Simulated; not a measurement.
# TlBi (wurtzite type): testing the settings of optics runs

Which of these optics inputs for TlBi (wurtzite type) end well? Each is run as it stands.

Computed with an electronic-structure code (plane waves, PAW; the settings change from run to run, as each input shows, unless a step's input says otherwise).

### 1 The system as given

The structure is hexagonal, space group P6_3mc (No. 186). The conventional cell has a = 4.894 Å, b = 4.894 Å, c = 7.953 Å, α = 90.00°, β = 90.00°, γ = 120.00°. Tl (site symmetry 3m) has 4 Bi at 2.99 to 3.01 Å as nearest neighbours. Bi (site symmetry 3m) has 4 Tl at 2.99 to 3.01 Å as nearest neighbours.

As a file:

```cif
data_structure
_symmetry_space_group_name_H-M 'P6_3mc'
_symmetry_Int_Tables_number 186
_cell_length_a 4.8944
_cell_length_b 4.8944
_cell_length_c 7.9527
_cell_angle_alpha 90.000
_cell_angle_beta 90.000
_cell_angle_gamma 120.000
_cell_volume 164.98
loop_
_atom_site_label
_atom_site_type_symbol
_atom_site_symmetry_multiplicity
_atom_site_Wyckoff_symbol
_atom_site_fract_x
_atom_site_fract_y
_atom_site_fract_z
_atom_site_occupancy
Tl1 Tl 2 b 0.33333 0.66667 0.99845 1
Bi1 Bi 2 b 0.33333 0.66667 0.37655 1
```

Cell and atoms come from an earlier r2SCAN relaxation. No run includes spin-orbit coupling, which matters for Bi, Tl.

### 2 Run 1

Contents of input.yaml:

```yaml
crystal:
  lattice:
    - [4.8943821545, 0.0, 0.0]
    - [-2.4471910773, 4.2386592816, 0.0]
    - [0.0, 0.0, 7.9527334333]
  atoms:
    - { symbol: Tl, position: [0.3333333333, 0.6666666667, -0.0015499564] }
    - { symbol: Tl, position: [0.6666666667, 0.3333333333, 0.4984500436] }
    - { symbol: Bi, position: [0.3333333333, 0.6666666667, 0.3765499564] }
    - { symbol: Bi, position: [0.6666666667, 0.3333333333, 0.8765499564] }
kpoints:
  mp_grid: { grid: [6, 6, 4] }
hamiltonian:
  xc: r2scan
scf:
  occupations: { method: fermi_dirac, width: 0.02 }
output:
  optics:
    e_range: [0, 12]
    de: 0.05
    sigma: 0.1
    bands: { spectra_wanted_up_to: 12 }
```

On the command line:

```sh
dft run input.yaml --threads 4 --pin off --max-ram 3686MiB --backend cpu --events-out ev --progress --plain --runs-dir out
```

The program printed:

```text
Warning: RAYON_NUM_THREADS=4 ignored (pool sized by the plan → 4); use --threads N
Engine: dft, aarch64-unknown-linux-gnu
Pseudopotentials: kind: paw
Pseudopotential: Tl, paw, valence charge 13, recommended cutoff 500 eV (meta_gga), Tl.paw
Pseudopotential: Bi, paw, valence charge 15, recommended cutoff 500 eV (meta_gga), Bi.paw
Functional definition: r2SCAN
  parameter k0 = 0.174
  parameter k1 = 0.065
  parameter a1 = 4.9479
  exchange = r2scan_x(k0 = k0, k1 = k1, a1 = a1)
  correlation = r2scan_c
Crystal: 4 atoms, lattice volume = 164.984 Å³
Basis set: ecut = 500 eV, 4187 PW (Γ), exchange–correlation on 144×144×240 points (64 copies of the dense FFT grid, shifted against one another)
Bands: 34, of which v1, the nominal top of the filled ones, is band 28 counted from 1 (27 counted from 0)
Symmetry: 12 space group operations
Space group: P63mc (ITA 186), of the structure as read, at distance tolerance 5.5e-5 Å
k-points: 21 of 144 (time reversal used)
Non-local potential: Tl, projectors of the file, l = 0: 2, l = 1: 2, l = 2: 2, l = 3: 1
Non-local potential: Bi, projectors of the file, l = 0: 2, l = 1: 2, l = 2: 2, l = 3: 2
PAW form: soft (Blöchl's): semilocal exchange-correlation on the pseudo side does not see the compensation charge
PAW frozen core: Tl, regenerated for the run's functional (the file was generated under x = pbe(κ = 0.804, μ = 0.2195149727645171), c = pbe(β = 0.06672455060314922))
PAW frozen core: Bi, regenerated for the run's functional (the file was generated under x = pbe(κ = 0.804, μ = 0.2195149727645171), c = pbe(β = 0.06672455060314922))
PAW one-centre angular grid: Tl, 590 points (default); XC on 160 Gauss nodes
PAW one-centre angular grid: Bi, 590 points (default); XC on 160 Gauss nodes
Initial density: superposition of atomic densities (neutral atoms: chi_scale 0, normalization atom), corrected by the library's trained network
Initial wavefunctions: pseudopotential atomic-orbital guess
Functional: x = r2scan, c = r2scan; τ floored in thin density (d = 2e-4 eV/Å³)
SCF iter   1: F=—  HF=-47738.511030 eV  |F-HF|=—  |Δ(HF+E_count)|=         —  Δρ=6.56e-3  dr2=4.40e-2  dr2_τ=2.79e-2  ethr=1.77e-3  ⟨swp⟩=7.4  Hψ=3133  notcnv=0
preconditioner: auto → LDOS  [insulator: Δε(μ)=0.106 eV  Ē_g=17.118 eV  σ=0.020 eV  W_gap=0.71  n_scr=34 (ndim 8)  ℏωp=21.6 eV  f_vac=0.135  D(μ)=0.62/eV (n_scr^D=2)  ε∞_Penn≈2.6  β→1.0]
SCF iter   2: F=—  HF=-47738.526087 eV  |F-HF|=—  |Δ(HF+E_count)|=   1.51e-2  Δρ=3.52e-3  dr2=2.07e-2  dr2_τ=2.90e-3  ethr=7.86e-5  ⟨swp⟩=3.0  Hψ=1462  notcnv=0  defer=24
SCF iter   3: F=—  HF=-47738.517159 eV  |F-HF|=—  |Δ(HF+E_count)|=   8.93e-3  Δρ=5.87e-4  dr2=5.48e-4  dr2_τ=8.21e-5  ethr=3.69e-5  ⟨swp⟩=3.0  Hψ=1223  notcnv=0  defer=24
SCF iter   4: F=—  HF=-47738.517080 eV  |F-HF|=—  |Δ(HF+E_count)|=   7.87e-5  Δρ=1.18e-4  dr2=1.49e-5  dr2_τ=5.98e-7  ethr=9.79e-7  ⟨swp⟩=2.0  Hψ=1068  notcnv=0  defer=24
SCF iter   5: F=—  HF=-47738.517092 eV  |F-HF|=—  |Δ(HF+E_count)|=   1.18e-5  Δρ=3.38e-5  dr2=2.35e-6  dr2_τ=6.57e-8  ethr=2.66e-8  ⟨swp⟩=2.0  Hψ=1280  notcnv=0  defer=24
SCF iter   6: F=—  HF=-47738.517159 eV  |F-HF|=—  |Δ(HF+E_count)|=   6.69e-5  Δρ=5.82e-6  dr2=2.77e-8  dr2_τ=2.45e-9  ethr=4.20e-9  ⟨swp⟩=2.0  Hψ=1279  notcnv=0  defer=24
SCF iter   7: F=—  HF=-47738.517159 eV  |F-HF|=—  |Δ(HF+E_count)|=   6.08e-8  Δρ=1.75e-6  dr2=4.80e-9  dr2_τ=3.45e-10  ethr=4.95e-11  ⟨swp⟩=2.0  Hψ=1280  notcnv=0  defer=24
SCF iter   8: F=—  HF=-47738.517159 eV  |F-HF|=—  |Δ(HF+E_count)|=   3.44e-9  Δρ=3.40e-7  dr2=1.74e-10  dr2_τ=2.49e-11  ethr=8.58e-12  ⟨swp⟩=2.0  Hψ=1280  notcnv=0  defer=24
SCF iter   9: F=-47738.517159 eV  HF=-47738.517159 eV  |F-HF|=2.18e-11  |Δ(HF+E_count)|=  1.31e-10  Δρ=6.89e-8  dr2=5.22e-12  dr2_τ=6.28e-13  ethr=1.00e-12  ⟨swp⟩=6.4  Hψ=2624  notcnv=0
SCF 1 converged in 9 iterations: F = -47738.517159 eV  dr2 = 5.22e-12
NSCF: frozen V_eff on 21 k-points
Optics k sum: 0 of 21 k-points
[...]
```

It took 4 min on 4 threads of Arm Neoverse N1, shared host.

The run hit its time limit.

### 3 Run 2

Changes to input.yaml since step 2:

```diff
@@ -11,5 +11,5 @@
 kpoints:
-  mp_grid: { grid: [6, 6, 4] }
+  mp_grid: { grid: [6, 6, 2] }
 hamiltonian:
-  xc: r2scan
+  xc: lda
 scf:
@@ -18,5 +18,8 @@
   optics:
-    e_range: [0, 12]
+    e_range: [0.5, 20]
     de: 0.05
-    sigma: 0.1
-    bands: { spectra_wanted_up_to: 12 }
+    sigma: -0.1
+    scissors: 0
+    scheme: gaussian
+    drude_damping: 0.02
+    bands: auto
```

On the command line:

```sh
dft run input.yaml --threads 4 --pin off --max-ram 3686MiB --backend cpu --events-out ev --progress --plain --runs-dir out
```

The program printed:

```text
Error: invalid value for `output.optics.sigma`: must be finite and > 0; got -0.1 eV
```

It took 0.19 s on 4 threads of Arm Neoverse N1, shared host; peak memory 0.091 GiB.

Diagnosis: Refused before any calculation. The broadening is negative. Cure: type a small positive width, such as 0.1 eV.

### 4 Summary

| run | settings | ended | fault | time |
| --- | --- | --- | --- | --- |
| 1 | r2SCAN, 6×6×4, gaussian width 0.1 eV, scissors 0 eV | out of time |  | 4 min |
| 2 | LDA, 6×6×2, gaussian width -0.1 eV, scissors 0 eV | refused | the broadening is negative | 0.19 s |

In words: 1 out of time, 1 refused. No run passed without a fault or warning, so no result is quoted.
